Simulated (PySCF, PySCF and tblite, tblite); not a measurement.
**C₅H₁₁BO₂: a path driven as rotation about a bond, and NMR exchange**

How fast is rotation about a bond in C₅H₁₁BO₂ (`C=CCB(OC)OC`), and when do the exchanging lines merge?

Computed with tblite 0.8.0 (tight binding) and PySCF 2.14.0 (DFT, with response routines of our own); each step states its level. Atoms count from 0 throughout.

## 1. The molecule as given

19 atoms, charge 0, multiplicity 1; geometry from: force field or distance geometry start.

Bonds of the start (Å): B3–O4 1.48, B3–O6 1.47, C0–C1 1.34, C0–H8 1.09, C0–H9 1.07, C1–C2 1.50, C1–H10 1.09, C2–B3 1.62, C2–H11 1.11, C2–H12 1.12, C5–H13 1.10, C5–H14 1.11, C5–H15 1.12, C7–H16 1.11, C7–H17 1.11, C7–H18 1.12, O4–C5 1.41, O6–C7 1.41.

## 2. GFN2-xTB relaxation, start minimum

The job: settings as JSON, then the geometry in Å.

```
{"job": {"xc": "GFN2-xTB", "basis": "xTB", "kind": "relax"}, "charge": 0, "multiplicity": 1}
C      2.342900    -1.119800    -0.246600
C      1.905900    -0.457200     0.830000
C      0.519400    -0.622800     1.365500
B     -0.563200     0.164100     0.452700
O     -1.995800     0.060500     0.801800
C     -2.562500    -1.001600     0.060600
O     -0.134400     0.984200    -0.688900
C      0.056700     2.309500    -0.239000
H      1.674900    -1.783800    -0.790000
H      3.349300    -0.989100    -0.590400
H      2.597700     0.187800     1.366600
H      0.242400    -1.700100     1.413900
H      0.452700    -0.202200     2.400200
H     -3.632700    -1.063900     0.309100
H     -2.486900    -0.820400    -1.033800
H     -2.103500    -1.977800     0.353000
H      0.375500     2.923000    -1.104700
H      0.851900     2.368400     0.527000
H     -0.899900     2.750400     0.142900
```

The run is started by

```sh
> OMP_NUM_THREADS=1 python ens_run.py task.json out
```

One launch serves the whole session.

Standard output:

```text
step      E/eV     max force
  0    -698.14163    2.404
  1    -698.34322    1.535
  2    -698.45046    1.148
  3    -698.49358    0.613
  4    -698.51585    0.284
  5    -698.53281    0.336
  6    -698.55298    0.452
  7    -698.57269    0.432
  8    -698.58977    0.280
  9    -698.60510    0.264
 10    -698.62198    0.317
 11    -698.64426    0.451
 12    -698.67877    0.520
 13    -698.72648    0.550
 14    -698.76467    0.513
 15    -698.79671    0.411
 16    -698.81879    0.304
 17    -698.83150    0.255
 18    -698.84009    0.195
 19    -698.84782    0.233
 20    -698.85906    0.283
 21    -698.87795    0.379
 22    -698.90351    0.384
 23    -698.93207    0.417
 24    -698.96123    0.420
 25    -698.98721    0.383
 26    -699.00777    0.657
 27    -699.04122    0.388
 28    -699.06751    0.313
 29    -699.08955    0.319
 30    -699.10154    0.340
 31    -699.12346    0.269
 32    -699.13828    0.236
 33    -699.14924    0.276
 34    -699.15769    0.267
 35    -699.16729    0.230
 36    -699.18363    0.284
 37    -699.19726    0.302
 38    -699.22116    0.371
 39    -699.25383    0.506
 40    -699.29900    0.609
 41    -699.34396    0.708
 42    -699.36955    0.894
 43    -699.43229    0.455
 44    -699.47313    0.444
 45    -699.50637    0.340
 46    -699.52916    0.352
 47    -699.56542    0.444
 48    -699.59700    0.353
 49    -699.62177    0.281
 50    -699.63414    0.217
 51    -699.64369    0.247
 52    -699.65524    0.205
 53    -699.66470    0.238
 54    -699.66965    0.134
 55    -699.67275    0.119
 56    -699.67456    0.108
 57    -699.67697    0.104
 58    -699.67963    0.100
 59    -699.68238    0.088
 60    -699.68443    0.103
 61    -699.68628    0.103
 62    -699.68815    0.091
 63    -699.68996    0.077
 64    -699.69125    0.069
 65    -699.69220    0.068
 66    -699.69322    0.071
 67    -699.69455    0.077
 68    -699.69582    0.066
 69    -699.69662    0.049
 70    -699.69709    0.043
 71    -699.69753    0.045
 72    -699.69796    0.042
 73    -699.69825    0.049
 74    -699.69840    0.026
 75    -699.69851    0.024
 76    -699.69865    0.023
 77    -699.69878    0.023
 78    -699.69887    0.019
 79    -699.69894    0.018
 80    -699.69901    0.021
 81    -699.69909    0.020
 82    -699.69915    0.014
 83    -699.69917    0.013
 84    -699.69920    0.010
 85    -699.69923    0.015
 86    -699.69927    0.016
 87    -699.69931    0.014
 88    -699.69935    0.013
 89    -699.69938    0.014
 90    -699.69943    0.016
 91    -699.69949    0.018
 92    -699.69956    0.021
 93    -699.69963    0.023
 94    -699.69971    0.020
 95    -699.69980    0.016
 96    -699.69987    0.013
 97    -699.69992    0.014
 98    -699.69996    0.012
 99    -699.69999    0.012
100    -699.70001    0.011
101    -699.70004    0.012
102    -699.70007    0.012
103    -699.70011    0.014
104    -699.70016    0.017
105    -699.70024    0.021
106    -699.70033    0.021
107    -699.70042    0.021
108    -699.70050    0.021
109    -699.70056    0.023
110    -699.70062    0.023
111    -699.70071    0.021
112    -699.70086    0.029
113    -699.70112    0.043
114    -699.70155    0.066
115    -699.70225    0.084
116    -699.70332    0.109
117    -699.70427    0.109
118    -699.69295    0.529
119    -699.70617    0.078
120    -699.70711    0.069
121    -699.70592    0.361
122    -699.70963    0.040
123    -699.71050    0.047
124    -699.71072    0.226
125    -699.71201    0.071
126    -699.71260    0.068
127    -699.71505    0.168
128    -699.71612    0.066
129    -699.71705    0.066
130    -699.71855    0.157
131    -699.71989    0.059
132    -699.72065    0.051
133    -699.72148    0.057
134    -699.72186    0.064
135    -699.72229    0.060
136    -699.72277    0.042
137    -699.72304    0.034
138    -699.72325    0.037
139    -699.72343    0.031
140    -699.72361    0.025
141    -699.72375    0.024
142    -699.72384    0.019
143    -699.72392    0.021
144    -699.72400    0.023
145    -699.72411    0.025
146    -699.72424    0.024
147    -699.72437    0.029
148    -699.72448    0.031
149    -699.72460    0.027
150    -699.72471    0.024
151    -699.72483    0.024
152    -699.72491    0.029
153    -699.72503    0.030
154    -699.72517    0.032
155    -699.72535    0.039
156    -699.72555    0.041
157    -699.72576    0.040
158    -699.72594    0.038
159    -699.72607    0.041
160    -699.72620    0.033
161    -699.72633    0.030
162    -699.72652    0.025
163    -699.72666    0.025
164    -699.72682    0.024
165    -699.72693    0.022
166    -699.72704    0.027
167    -699.72714    0.028
168    -699.72720    0.021
169    -699.72727    0.028
170    -699.72734    0.021
171    -699.72745    0.024
172    -699.72756    0.025
173    -699.72769    0.023
174    -699.72779    0.026
175    -699.72794    0.035
176    -699.72818    0.051
177    -699.72856    0.059
178    -699.72909    0.062
179    -699.72945    0.117
180    -699.72999    0.107
181    -699.73066    0.082
182    -699.73149    0.050
183    -699.72934    0.252
184    -699.73251    0.040
185    -699.73291    0.036
186    -699.73312    0.158
187    -699.73388    0.044
188    -699.73419    0.040
189    -699.73494    0.081
190    -699.73515    0.037
191    -699.73525    0.019
192    -699.73538    0.032
193    -699.73543    0.024
194    -699.73547    0.011
195    -699.73549    0.012
196    -699.73552    0.013
197    -699.73555    0.011
198    -699.73559    0.012
199    -699.73562    0.010
200    -699.73564    0.010
201    -699.73565    0.010
202    -699.73567    0.010
203    -699.73569    0.012
204    -699.73572    0.013
205    -699.73576    0.015
206    -699.73580    0.015
207    -699.73583    0.014
208    -699.73586    0.012
209    -699.73588    0.013
210    -699.73591    0.016
211    -699.73595    0.015
212    -699.73599    0.017
213    -699.73605    0.019
214    -699.73613    0.023
215    -699.73622    0.024
216    -699.73630    0.021
217    -699.73638    0.024
218    -699.73644    0.021
219    -699.73654    0.025
220    -699.73666    0.026
221    -699.73682    0.036
222    -699.73700    0.038
223    -699.73720    0.036
224    -699.73741    0.034
225    -699.73763    0.030
226    -699.73782    0.041
227    -699.73800    0.034
228    -699.73822    0.033
229    -699.73849    0.037
230    -699.73865    0.050
231    -699.73880    0.040
232    -699.73896    0.030
233    -699.73914    0.017
234    -699.73919    0.017
235    -699.73925    0.015
236    -699.73928    0.017
237    -699.73932    0.019
238    -699.73937    0.019
239    -699.73942    0.013
240    -699.73945    0.012
241    -699.73949    0.013
242    -699.73952    0.016
243    -699.73955    0.011
244    -699.73956    0.009
245    -699.73958    0.008
246    -699.73959    0.011
247    -699.73960    0.011
248    -699.73961    0.007
249    -699.73962    0.005
250    -699.73962    0.005
251    -699.73962    0.004
252    -699.73963    0.004
253    -699.73963    0.003
254    -699.73963    0.003
255    -699.73963    0.003
256    -699.73963    0.002
```

The energy fell by 1.598 eV, and the atoms moved 0.80 Å (root mean square).

## 3. Relaxed scan, rotation

The job: settings as JSON, then the geometry in Å.

```
{"job": {"xc": "GFN2-xTB", "basis": "xTB", "coordinate": [["t", [2, 3, 4, 5], 0.5], ["t", [6, 3, 4, 5], 0.5]], "kind": "drive"}, "charge": 0, "multiplicity": 1}
C      2.588232    -1.396816    -0.058275
C      1.954388    -0.342654     0.422472
C      0.777034    -0.407390     1.343089
B     -0.598307    -0.080456     0.567106
O     -1.441410    -1.119299     0.381870
C     -2.671925    -0.979716    -0.295129
O     -0.974530     1.135528     0.093338
C     -0.214863     2.312839     0.175427
H      2.295403    -2.399065     0.206645
H      3.422080    -1.303943    -0.733557
H      2.270696     0.652214     0.133628
H      0.707827    -1.405731     1.772257
H      0.924773     0.303074     2.160418
H     -3.352617    -0.344008     0.275917
H     -2.523437    -0.531867    -1.279921
H     -3.099510    -1.977000    -0.400450
H      0.462374     2.382096    -0.680495
H      0.371613     2.355366     1.096307
H     -0.907624     3.156080     0.149295
```

Standard output:

```text
point  coordinate     E/eV
  0    -74.800     -699.70352
  1    -60.200     -699.61199
  2    -45.400     -699.48783
  3    -30.300     -699.35014
  4    -14.700     -699.27037
  5      0.800     -699.23939
  6     16.400     -699.27381
  7     31.700     -699.35884
  8     46.600     -699.45374
  9     61.400     -699.52862
 10     76.100     -699.57300
 11     90.800     -699.58487
```

The highest point is number 5, 10.7 kcal/mol above the first.

## 4. Nudged elastic band, leg 1

Changed since step 3:

```diff
@@ -1,2 +1,2 @@
-{"job": {"xc": "GFN2-xTB", "basis": "xTB", "coordinate": [["t", [2, 3, 4, 5], 0.5], ["t", [6, 3, 4, 5], 0.5]], "kind": "drive"}, "charge": 0, "multiplicity": 1}
+{"job": {"xc": "GFN2-xTB", "basis": "xTB", "kind": "neb"}, "charge": 0, "multiplicity": 1}
 C      2.588232    -1.396816    -0.058275
```

Standard output:

```text
image   E - E0 / eV
  0       0.0000
  1       0.0452
  2       0.2417
  3       0.5019
  4       0.2144
  5       0.1391
  6       0.1183
```

The highest point is number 3, 11.6 kcal/mol above the first.

## 5. Saddle search, leg 1

The job: settings as JSON, then the geometry in Å.

```
{"job": {"xc": "GFN2-xTB", "basis": "xTB", "kind": "saddle"}, "charge": 0, "multiplicity": 1}
C      2.060080    -1.574176    -0.495282
C      1.666943    -0.421154     0.016591
C      0.618901    -0.269477     1.071433
B     -0.756746     0.315083     0.433894
O     -1.893248    -0.448388     0.383084
C     -2.301207    -1.339321    -0.617604
O     -0.910841     1.579285     0.006595
C      0.024639     2.624838     0.054953
H      1.654239    -2.512471    -0.154142
H      2.806485    -1.631033    -1.269453
H      2.097853     0.502291    -0.350803
H      0.429676    -1.234912     1.539684
H      0.986207     0.410366     1.844253
H     -3.332093    -1.623658    -0.400843
H     -2.260373    -0.868691    -1.605824
H     -1.672154    -2.237621    -0.629019
H      0.546598     2.689794    -0.903606
H      0.757799     2.485080     0.852434
H     -0.522758     3.554163     0.223655
```

Standard output:

```text
step      E/eV     max force
  0    -699.23777   0.0237
  1    -699.24008   0.0882
  2    -699.23853   0.0323
  3    -699.23968   0.0134
  4    -699.24097   0.0564
  5    -699.24021   0.0145
  6    -699.24078   0.0105
  7    -699.24148   0.0182
  8    -699.24210   0.0294
  9    -699.24262   0.0303
 10    -699.24304   0.0264
 11    -699.24346   0.0281
 12    -699.24362   0.0234
 13    -699.24366   0.0030
lowest wavenumbers (cm-1): -181.0 37.2 65.4 79.0 117.5 123.4
```

Point group C1; 1 imaginary mode, 181i cm⁻¹, carried by O4, C5, H15, H14. Steps downhill from it reached both ends.

## 6. Shieldings, start: PBE0/pcSseg-1

The job: settings as JSON, then the geometry in Å.

```
{"job": {"kind": "nmr", "xc": "PBE0", "basis": "pcSseg-1", "pop": false}, "charge": 0, "multiplicity": 1}
C      2.588232    -1.396816    -0.058275
C      1.954388    -0.342654     0.422472
C      0.777034    -0.407390     1.343089
B     -0.598307    -0.080456     0.567106
O     -1.441410    -1.119299     0.381870
C     -2.671925    -0.979716    -0.295129
O     -0.974530     1.135528     0.093338
C     -0.214863     2.312839     0.175427
H      2.295403    -2.399065     0.206645
H      3.422080    -1.303943    -0.733557
H      2.270696     0.652214     0.133628
H      0.707827    -1.405731     1.772257
H      0.924773     0.303074     2.160418
H     -3.352617    -0.344008     0.275917
H     -2.523437    -0.531867    -1.279921
H     -3.099510    -1.977000    -0.400450
H      0.462374     2.382096    -0.680495
H      0.371613     2.355366     1.096307
H     -0.907624     3.156080     0.149295
```

Standard output:

```text
coarse grid: 15512 points
cycle   1  E = -371.8442319148  dE =  9.369e-01  |g| = 7.943e-01  |ddm| = 3.653e+00
cycle   2  E = -371.7446763970  dE =  9.956e-02  |g| = 1.102e+00  |ddm| = 1.345e+00
cycle   3  E = -371.9649594195  dE = -2.203e-01  |g| = 1.002e-01  |ddm| = 8.202e-01
cycle   4  E = -371.9667961758  dE = -1.837e-03  |g| = 3.631e-02  |ddm| = 9.043e-02
cycle   5  E = -371.9670939209  dE = -2.977e-04  |g| = 1.088e-02  |ddm| = 3.249e-02
cycle   6  E = -371.9671160648  dE = -2.214e-05  |g| = 4.715e-03  |ddm| = 1.038e-02
cycle   7  E = -371.9671213101  dE = -5.245e-06  |g| = 4.075e-04  |ddm| = 3.513e-03
final grid: 148760 points
cycle   8  E = -372.0345162608  dE = -4.152e-05  |g| = 1.324e-02  |ddm| = 2.774e-02
cycle   9  E = -372.0344896631  dE =  2.660e-05  |g| = 1.817e-02  |ddm| = 1.785e-02
cycle  10  E = -372.0345505902  dE = -6.093e-05  |g| = 1.621e-03  |ddm| = 1.058e-02
cycle  11  E = -372.0345511594  dE = -5.692e-07  |g| = 1.901e-04  |ddm| = 1.277e-03
cycle  12  E = -372.0345511633  dE = -3.869e-09  |g| = 1.484e-04  |ddm| = 2.654e-04
cycle  13  E = -372.0345511688  dE = -5.497e-09  |g| = 2.699e-05  |ddm| = 1.296e-04
cycle  14  E = -372.0345511690  dE = -1.710e-10  |g| = 5.835e-06  |ddm| = 2.685e-05
converged SCF energy = -372.0345511690

GIAO shielding tensors (ppm)
atom      isotropic    diamagn.    paramagn.     s11        s22        s33       span
  0 C       66.921     253.989    -187.069    -44.819     88.981    156.601    201.420
  1 C       45.316     258.858    -213.542    -77.885     50.265    163.569    241.453
  2 C      160.094     253.869     -93.775    140.157    158.819    181.305     41.148
  3 B       73.708     197.693    -123.985     66.010     69.277     85.836     19.825
  4 O      230.171     396.101    -165.930    108.058    257.076    325.379    217.321
  5 C      133.471     243.316    -109.845    107.426    111.306    181.681     74.255
  6 O      229.668     397.961    -168.293     70.006    275.650    343.348    273.342
  7 C      131.473     245.108    -113.635    105.202    107.496    181.720     76.518
  8 H       26.385      32.095      -5.711     23.088     25.587     30.478      7.390
  9 H       26.560      29.940      -3.380     23.460     25.474     30.746      7.287
 10 H       25.478      33.732      -8.254     23.158     23.863     29.413      6.255
 11 H       29.846      33.586      -3.740     26.751     29.219     33.568      6.817
 12 H       29.846      32.162      -2.316     27.240     28.193     34.105      6.865
 13 H       28.021      28.706      -0.685     24.159     25.881     34.025      9.866
 14 H       27.882      30.407      -2.525     23.912     26.253     33.479      9.567
 15 H       28.008      28.116      -0.107     23.696     26.303     34.025     10.329
 16 H       27.709      30.923      -3.215     24.043     25.524     33.558      9.516
 17 H       27.649      30.822      -3.172     24.119     26.687     32.142      8.022
 18 H       27.644      28.386      -0.742     23.348     25.926     33.658     10.310
```

Run time: 33 s. Hardware: 1 thread of Arm Neoverse V1, shared host; peak memory 0.86 GiB.

This run: HOMO -7.01 eV, LUMO 0.47 eV; dipole 1.82 D.

## 7. Shieldings, saddle of leg 1: PBE0/pcSseg-1

The job: settings as JSON, then the geometry in Å.

```
{"job": {"kind": "nmr", "xc": "PBE0", "basis": "pcSseg-1", "pop": false}, "charge": 0, "multiplicity": 1}
C      1.987626    -1.646468    -0.457606
C      1.634942    -0.460432     0.006642
C      0.626455    -0.233115     1.086482
B     -0.749983     0.336570     0.439955
O     -1.860626    -0.465269     0.377593
C     -2.234704    -1.328797    -0.660392
O     -0.917078     1.596514     0.006359
C      0.008660     2.650772     0.070018
H      1.575801    -2.556861    -0.053495
H      2.704922    -1.758932    -1.252863
H      2.067538     0.434462    -0.424294
H      0.427555    -1.170940     1.603988
H      1.032122     0.473076     1.814385
H     -3.157010    -1.825114    -0.355496
H     -2.412641    -0.774931    -1.588831
H     -1.460780    -2.083337    -0.843576
H      0.497863     2.761245    -0.901517
H      0.769497     2.484638     0.835795
H     -0.540160     3.566920     0.296853
```

Standard output:

```text
coarse grid: 15512 points
cycle   1  E = -371.8195470327  dE =  9.418e-01  |g| = 8.216e-01  |ddm| = 3.656e+00
cycle   2  E = -371.7018377045  dE =  1.177e-01  |g| = 1.164e+00  |ddm| = 1.491e+00
cycle   3  E = -371.9475556808  dE = -2.457e-01  |g| = 1.065e-01  |ddm| = 9.492e-01
cycle   4  E = -371.9496867696  dE = -2.131e-03  |g| = 3.758e-02  |ddm| = 9.749e-02
cycle   5  E = -371.9500157938  dE = -3.290e-04  |g| = 1.044e-02  |ddm| = 3.371e-02
cycle   6  E = -371.9500352151  dE = -1.942e-05  |g| = 4.732e-03  |ddm| = 1.008e-02
cycle   7  E = -371.9500404941  dE = -5.279e-06  |g| = 4.100e-04  |ddm| = 3.540e-03
final grid: 148760 points
cycle   8  E = -372.0168301581  dE = -4.441e-05  |g| = 1.288e-02  |ddm| = 3.036e-02
cycle   9  E = -372.0168032672  dE =  2.689e-05  |g| = 1.788e-02  |ddm| = 1.797e-02
cycle  10  E = -372.0168629589  dE = -5.969e-05  |g| = 1.661e-03  |ddm| = 1.083e-02
cycle  11  E = -372.0168635439  dE = -5.849e-07  |g| = 2.133e-04  |ddm| = 1.327e-03
cycle  12  E = -372.0168635496  dE = -5.776e-09  |g| = 1.494e-04  |ddm| = 2.838e-04
cycle  13  E = -372.0168635546  dE = -4.972e-09  |g| = 3.195e-05  |ddm| = 1.331e-04
cycle  14  E = -372.0168635548  dE = -2.228e-10  |g| = 6.885e-06  |ddm| = 2.961e-05
converged SCF energy = -372.0168635548

GIAO shielding tensors (ppm)
atom      isotropic    diamagn.    paramagn.     s11        s22        s33       span
  0 C       67.197     254.540    -187.343    -44.838     90.384    156.044    200.881
  1 C       44.990     259.069    -214.079    -78.165     49.444    163.691    241.856
  2 C      159.104     254.824     -95.721    136.149    157.963    183.199     47.050
  3 B       72.202     196.829    -124.627     60.215     71.331     85.059     24.844
  4 O      266.292     398.151    -131.859    185.770    248.238    364.869    179.100
  5 C      130.682     243.719    -113.036    103.607    106.081    182.359     78.752
  6 O      197.903     395.705    -197.802      5.268    257.539    330.903    325.635
  7 C      131.717     245.033    -113.315    105.190    108.039    181.924     76.734
  8 H       26.289      32.293      -6.005     22.976     25.774     30.116      7.140
  9 H       26.531      30.121      -3.590     23.463     25.481     30.650      7.186
 10 H       25.532      33.934      -8.402     23.075     24.158     29.362      6.287
 11 H       29.762      33.958      -4.196     27.457     28.650     33.179      5.723
 12 H       29.640      32.573      -2.932     26.726     28.369     33.827      7.101
 13 H       27.661      27.878      -0.217     24.002     25.331     33.649      9.647
 14 H       27.719      29.773      -2.054     23.633     25.774     33.752     10.119
 15 H       27.633      31.204      -3.570     22.815     27.027     33.059     10.244
 16 H       27.736      30.095      -2.359     24.205     25.478     33.525      9.321
 17 H       27.649      30.895      -3.246     24.095     27.208     31.643      7.548
 18 H       27.662      27.747      -0.085     23.427     25.788     33.771     10.344
```

It took 33 s on 1 thread of Arm Neoverse V1, shared host; peak memory 0.87 GiB.

Key values: HOMO -6.89 eV, LUMO 0.20 eV; dipole 1.46 D.

(Part 1 of 2 ends here.)
